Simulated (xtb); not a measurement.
**A workflow on Si2H5SF (SMILES F[SiH2][SiH2]S)**

Wanted: an optimisation with harmonic vibrations (singlet Si2H5SF, GFN2-xTB), then an optimisation with harmonic vibrations (singlet NF3, GFN2-xTB), then an optimisation with harmonic vibrations (singlet Si2NH5SF4, GFN2-xTB) of FH5SSi2 and its partners. 

The results are computed with xtb 6.7.1 later snapshot.

## 1. The molecule

The species is Si2H5SF (9 atoms), meant as a singlet with charge 0. As SMILES, `F[SiH2][SiH2]S`. The coordinates come from a GFN2-xTB relaxation. This is one conformer, not always the lowest. The run starts from this shape.

Bond lengths: F1–Si2 1.616 Å, Si2–Si3 2.310 Å, Si3–S4 2.159 Å, Si2–H5 1.457 Å, Si2–H6 1.458 Å, Si3–H7 1.458 Å, Si3–H8 1.466 Å, S4–H9 1.325 Å. Some angles: F1–Si2–Si3 107.2°, Si2–Si3–S4 111.7°, F1–Si2–H5 103.4°, F1–Si2–H6 102.7°, Si3–Si2–H5 113.5°, Si3–Si2–H6 117.3°, Si2–Si3–H7 113.5°, Si2–Si3–H8 115.0°, S4–Si3–H7 101.3°, S4–Si3–H8 105.7°.

## 2. An optimisation with harmonic vibrations at GFN2-xTB (run 1)

The input, mol.coord:

```
$coord
     -2.183635228789      2.602398538006     -2.356488477408  f
      0.697592398906      1.954449244394     -1.581530690961  si
      0.634683416217     -1.841386930358      0.571982303402  si
     -1.677188627389     -1.635841419782      3.926586325315  s
      1.994001212183      1.819069264826     -4.006616226693  h
      1.462572431415      4.195399866543     -0.173382371934  h
      3.076398541846     -2.540453315641      1.640603529616  h
     -0.337864133822     -3.993425938343     -0.875037682008  h
     -3.666560010566     -0.560190412384      2.853883290671  h
$end
```

Command:

```
$ xtb mol.coord --gfn2 --chrg 0 --ohess tight | tee mol.out
```

The log of the run:

```text
* xtb version 6.7.1
[...]
          :  # basis functions                  39          :
[...]
          :  # electrons                        26          :
[...]
          :  Hamiltonian                  GFN2-xTB          :
[...]
          :  net charge                          0          :
          :  unpaired electrons                  0          :
[...]
   *** convergence criteria satisfied after 12 iterations ***
[...]
   *** GEOMETRY OPTIMIZATION CONVERGED AFTER 1 ITERATIONS ***
[...]
   *** convergence criteria satisfied after 3 iterations ***
[...]
         ::                     SUMMARY                     ::
         :::::::::::::::::::::::::::::::::::::::::::::::::::::
         :: total energy             -14.068342377647 Eh    ::
         :: gradient norm              0.000547974527 Eh/a0 ::
         :: HOMO-LUMO gap              3.927153745886 eV    ::
         ::.................................................::
         :: SCC energy               -14.142105665878 Eh    ::
         :: -> isotropic ES            0.040570067846 Eh    ::
         :: -> anisotropic ES         -0.000455412532 Eh    ::
         :: -> anisotropic XC          0.002345844838 Eh    ::
         :: -> dispersion             -0.006031126629 Eh    ::
         :: repulsion energy           0.073763288231 Eh    ::
         :: add. restraining           0.000000000000 Eh    ::
         :: total charge               0.000000000000 e     ::
         :::::::::::::::::::::::::::::::::::::::::::::::::::::
[...]
        13        2.0000           -0.3787196             -10.3055 (HOMO)
        14                         -0.2343994              -6.3783 (LUMO)
[...]
     #   Z          covCN         q      C6AA      α(0)
     1   9          0.705    -0.287    12.189     4.122
     2  14          3.488     0.467   101.907    19.562
     3  14          3.655     0.418    99.524    19.124
     4  16          1.797    -0.411   159.229    21.239
     5   1          0.920    -0.099     5.531     3.678
     6   1          0.920    -0.074     4.726     3.400
     7   1          0.920    -0.100     5.552     3.685
     8   1          0.918    -0.074     4.725     3.400
     9   1          0.923     0.160     1.328     1.802
[...]
          | TOTAL ENERGY              -14.068342377647 Eh   |
          | TOTAL ENTHALPY            -14.015416833259 Eh   |
          | TOTAL FREE ENERGY         -14.057011527237 Eh   |
          | GRADIENT NORM               0.000547973171 Eh/α |
[...]
```

Standard error:

```text
normal termination of xtb
```

It also wrote vibspectrum:

```text
$vibrational spectrum
#  mode     symmetry     wave number   IR intensity    selection rules
#                         cm**(-1)      (km*mol⁻¹)        IR
     1                      -0.00         0.00000          -
     2                      -0.00         0.00000          -
     3                       0.00         0.00000          -
     4                       0.00         0.00000          -
     5                       0.00         0.00000          -
     6                       0.00         0.00000          -
     7        a              9.53         3.02153         YES
     8        a             90.40         3.89539         YES
     9        a            148.17        33.53445         YES
    10        a            169.71        16.46118         YES
    11        a            374.08        49.53358         YES
    12        a            402.48        57.62553         YES
    13        a            445.20         1.48372         YES
    14        a            523.89         9.37691         YES
    15        a            565.45         7.33655         YES
    16        a            588.34        49.72110         YES
    17        a            650.95       426.29028         YES
    18        a            702.80       319.44918         YES
    19        a            738.44       210.78064         YES
    20        a            768.33       217.21043         YES
    21        a            801.12       182.71224         YES
    22        a            803.48        72.89411         YES
    23        a           2229.54       199.52666         YES
    24        a           2294.03       411.51182         YES
    25        a           2303.51       205.60004         YES
    26        a           2311.52       198.19500         YES
    27        a           2465.20       105.05579         YES
$end
```

It took 0.23 s on 1 thread of Arm Neoverse V2, shared host.

## 3. NF3: an optimisation with harmonic vibrations at GFN2-xTB (run 2)

The input, xtb.inp:

```
$chrg 0
$spin 0
$end
```

The input, coord:

```
$coord
      1.177393861948     -0.001058246630      2.022914021889  f
      0.644963526335     -0.135379979568     -0.485735203074  n
     -1.201506767298     -1.916711413685     -0.601140777505  f
     -0.620850620985      2.053168537145     -0.936038041311  f
$end
```

Command:

```
$ xtb coord -I xtb.inp --ohess tight --gfn2 --parallel 1 > coord.out
```

The log of the run:

```text
* xtb version 6.7.1
[...]
          :  # basis functions                  16          :
[...]
          :  # electrons                        26          :
[...]
          :  Hamiltonian                  GFN2-xTB          :
[...]
          :  net charge                          0          :
          :  unpaired electrons                  0          :
[...]
   *** convergence criteria satisfied after 9 iterations ***
[...]
   *** GEOMETRY OPTIMIZATION CONVERGED AFTER 1 ITERATIONS ***
[...]
   *** convergence criteria satisfied after 3 iterations ***
[...]
         ::                     SUMMARY                     ::
         :::::::::::::::::::::::::::::::::::::::::::::::::::::
         :: total energy             -16.952695320708 Eh    ::
         :: gradient norm              0.000147061714 Eh/a0 ::
         :: HOMO-LUMO gap              8.978234135508 eV    ::
         ::.................................................::
         :: SCC energy               -16.963305283360 Eh    ::
         :: -> isotropic ES            0.015420226732 Eh    ::
         :: -> anisotropic ES          0.014035768493 Eh    ::
         :: -> anisotropic XC         -0.013058808478 Eh    ::
         :: -> dispersion             -0.000935364203 Eh    ::
         :: repulsion energy           0.010609962652 Eh    ::
         :: add. restraining           0.000000000000 Eh    ::
         :: total charge              -0.000000000000 e     ::
         :::::::::::::::::::::::::::::::::::::::::::::::::::::
[...]
        13        2.0000           -0.4976204             -13.5409 (HOMO)
        14                         -0.1676764              -4.5627 (LUMO)
[...]
     #   Z          covCN         q      C6AA      α(0)
     1   9          0.853    -0.121    10.448     3.819
     2   7          2.535     0.364    15.692     5.883
     3   9          0.853    -0.121    10.449     3.819
     4   9          0.853    -0.121    10.448     3.819
[...]
molecular dipole:
                 x           y           z       tot (Debye)
 q only:        0.313      -0.066      -0.235
   full:        0.242      -0.051      -0.182       0.782
molecular quadrupole (traceless):
[...]
          | TOTAL ENERGY              -16.952695320708 Eh   |
          | TOTAL ENTHALPY            -16.938739897153 Eh   |
          | TOTAL FREE ENERGY         -16.968575939119 Eh   |
          | GRADIENT NORM               0.000147064317 Eh/α |
[...]
```

Standard error:

```text
normal termination of xtb
```

It took 0.038 s on 1 thread of Arm Neoverse V2, shared host.

## 4. Si2NH5SF4: an optimisation with harmonic vibrations at GFN2-xTB (run 3)

The input, coord:

```
$coord
     -2.183635228789      2.602398538006     -2.356488477408  f
      0.697592398906      1.954449244394     -1.581530690961  si
      0.634683416217     -1.841386930358      0.571982303402  si
     -1.677188627389     -1.635841419782      3.926586325315  s
      1.994001212183      1.819069264826     -4.006616226693  h
      1.462572431415      4.195399866543     -0.173382371934  h
      3.076398541846     -2.540453315641      1.640603529616  h
     -0.337864133822     -3.993425938343     -0.875037682008  h
     -3.666560010566     -0.560190412384      2.853883290671  h
     -7.486206734489      1.543036969802     -5.667118572401  f
     -6.662040479756     -0.634494443604     -6.750593045956  n
     -4.251657013273     -0.845028831149     -5.889369261919  f
     -7.915042283950     -2.453695989259     -5.440918355284  f
$end
```

Command:

```
$ xtb coord --ohess tight --uhf 0 -P 1 | tee xtb.out
```

The log of the run:

```text
* xtb version 6.7.1
[...]
          :  # basis functions                  55          :
[...]
          :  # electrons                        52          :
[...]
          :  Hamiltonian                  GFN2-xTB          :
[...]
          :  net charge                          0          :
          :  unpaired electrons                  0          :
[...]
   *** convergence criteria satisfied after 12 iterations ***
[...]
   *** GEOMETRY OPTIMIZATION CONVERGED AFTER 88 ITERATIONS ***
[...]
   *** convergence criteria satisfied after 3 iterations ***
[...]
         ::                     SUMMARY                     ::
         :::::::::::::::::::::::::::::::::::::::::::::::::::::
         :: total energy             -31.026865030018 Eh    ::
         :: gradient norm              0.000182387096 Eh/a0 ::
         :: HOMO-LUMO gap              3.907309209382 eV    ::
         ::.................................................::
         :: SCC energy               -31.110826995321 Eh    ::
         :: -> isotropic ES            0.058984295611 Eh    ::
         :: -> anisotropic ES          0.010357996231 Eh    ::
         :: -> anisotropic XC         -0.012653698029 Eh    ::
         :: -> dispersion             -0.009148477429 Eh    ::
         :: repulsion energy           0.083961965302 Eh    ::
         :: add. restraining           0.000000000000 Eh    ::
         :: total charge               0.000000000000 e     ::
         :::::::::::::::::::::::::::::::::::::::::::::::::::::
[...]
        26        2.0000           -0.3767700             -10.2524 (HOMO)
        27                         -0.2331793              -6.3451 (LUMO)
[...]
molecular dipole:
                 x           y           z       tot (Debye)
 q only:       -0.440       0.185      -0.375
   full:       -0.429       0.355      -0.295       1.602
molecular quadrupole (traceless):
[...]
 projected vibrational frequencies (cm⁻¹)
eigval :       -0.00    -0.00    -0.00     0.00     0.00     0.00
eigval :       11.24    28.80    34.63    38.49    50.06    56.72
eigval :       64.09   100.51   130.42   170.88   333.49   438.16
eigval :      442.85   443.84   444.23   526.40   576.84   578.32
eigval :      582.50   654.21   704.37   739.69   768.35   797.30
eigval :      808.17   810.96   826.43   985.64  2221.68  2264.53
eigval :     2287.67  2300.03  2464.03
 reduced masses (amu)
[...]
          | TOTAL ENERGY              -31.026865030020 Eh   |
          | TOTAL ENTHALPY            -30.958169344639 Eh   |
          | TOTAL FREE ENERGY         -31.015226021029 Eh   |
          | GRADIENT NORM               0.000182333324 Eh/α |
[...]
```

Standard error:

```text
normal termination of xtb
```

Wall time 1.2 s (1 thread of Arm Neoverse V2, shared host).

## 5. Results

| quantity | value |
| --- | --- |
| run 1, GFN2-xTB: total energy at the end | -14.06834 Eh |
| run 1, GFN2-xTB: dipole moment | 2.95 D |
| run 1, GFN2-xTB: HOMO energy | -10.31 eV |
| run 1, GFN2-xTB: LUMO energy | -6.38 eV |
| run 1, GFN2-xTB: HOMO–LUMO gap | 3.93 eV |
| run 1, GFN2-xTB: dispersion energy | -15.83 kJ/mol |
| run 1, GFN2-xTB: mean polarisability (D4 model) | 80.0 bohr³ |
| run 1, GFN2-xTB: lowest harmonic wavenumber | 10 cm⁻¹ |
| run 1, GFN2-xTB: highest harmonic wavenumber | 2465 cm⁻¹ |
| run 1, GFN2-xTB: zero-point energy | 116.0 kJ/mol |
| NF3: total energy at the end | -16.95270 Eh |
| NF3: dipole moment | 0.78 D |
| NF3: HOMO energy | -13.54 eV |
| NF3: LUMO energy | -4.56 eV |
| NF3: HOMO–LUMO gap | 8.98 eV |
| NF3: dispersion energy | -2.46 kJ/mol |
| NF3: mean polarisability (D4 model) | 17.3 bohr³ |
| NF3: lowest harmonic wavenumber | 445 cm⁻¹ |
| NF3: highest harmonic wavenumber | 984 cm⁻¹ |
| NF3: zero-point energy | 24.4 kJ/mol |
| Si2NH5SF4: total energy at the end | -31.02687 Eh |
| Si2NH5SF4: dipole moment | 1.60 D |
| Si2NH5SF4: HOMO energy | -10.25 eV |
| Si2NH5SF4: LUMO energy | -6.35 eV |
| Si2NH5SF4: HOMO–LUMO gap | 3.91 eV |
| Si2NH5SF4: dispersion energy | -24.02 kJ/mol |

**Reading.** All 21 modes (run 1, GFN2-xTB) are real, though the softest (10 cm⁻¹) is within numerical noise. Mulliken charges (run 1, GFN2-xTB) run from -0.41 on S4 to +0.47 on Si2. All 6 modes (NF3) are real, so the shape is a minimum at this level. Mulliken charges (NF3) run from -0.12 on F3 to +0.36 on N2. All 33 modes (Si2NH5SF4) are real, though the softest (11 cm⁻¹) is within numerical noise. Mulliken charges (Si2NH5SF4) run from -0.45 on S4 to +0.47 on Si2.
